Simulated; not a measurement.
# Ca3SiN: the cost of one run

Computed with an electronic-structure code (DFT PBE, scalar-relativistic, plane waves, PAW, unless a step's input says otherwise).

1 further run of the same task is left out (it didn't finish).

**1. The structure to begin with**

The structure is tetragonal, space group P4mm (No. 99). Conventional cell: a = 4.189 Å, b = 4.189 Å, c = 4.509 Å, α = 90.00°, β = 90.00°, γ = 90.00°. Ca (site symmetry 4mm) has 2 Si at 1.92 to 2.59 Å as nearest neighbours. Around Ca (site symmetry 2mm) lie 2 Si at 2.11 Å and 4 Ca at 2.96 Å and 2 N at 2.99 Å. Around Si (site symmetry 4mm) lie 6 Ca at 1.92 to 2.59 Å. Around N (site symmetry 4mm) lie 12 Ca at 2.97 to 3.16 Å.

As a file:

```xyz
5
Lattice="4.1888 0.0000 0.0000 0.0000 4.1888 0.0000 0.0000 0.0000 4.5090" Properties=species:S:1:pos:R:3 pbc="T T T"
Ca    2.0944    2.0944    4.2876
Ca    2.0944    0.0000    2.1382
Ca    0.0000    2.0944    2.1382
Si    2.0944    2.0944    2.3677
N     0.0000    0.0000    0.0000
```

The cell is invented: species swapped into a database cell of RbNbO3 (P4mm, No. 99), with N on the Rb sites, Si on the Nb sites and Ca on the O sites. The dimensions are guesses.

**2. The guess as it stands, on a coarse mesh**

input.yaml reads:

```yaml
crystal:
  lattice:
    - [4.18881681, 0.0, 0.0]
    - [0.0, 4.18881681, 0.0]
    - [0.0, 0.0, 4.50904322]
  atoms:
    - { symbol: Ca, position: [0.5, 0.5, 0.95090002] }
    - { symbol: Ca, position: [0.5, 0.0, 0.47420001] }
    - { symbol: Ca, position: [0.0, 0.5, 0.47420001] }
    - { symbol: Si, position: [0.5, 0.5, 0.52509999] }
    - { symbol: "N", position: [0.0, 0.0, 0.0] }
basis:
  ecutwfc: 420
kpoints:
  mp_grid: { grid: [4, 4, 4] }
hamiltonian:
  xc: pbe
scf:
  occupations: { method: gaussian, width: 0.1 }
  lower_state_search: "off"
output:
  forces: true
  stress: true
  eigenvalues: true
```

Command:

```sh
dft run input.yaml --threads 1 --pin off --max-ram 2560MiB --backend cpu --events-out ev --progress --plain --runs-dir out
```

**Question.** How long does this run take on 1 thread of Arm Neoverse V1, shared host, and how much memory does it need?

About 3.8 s, with a peak of 0.29 GiB.
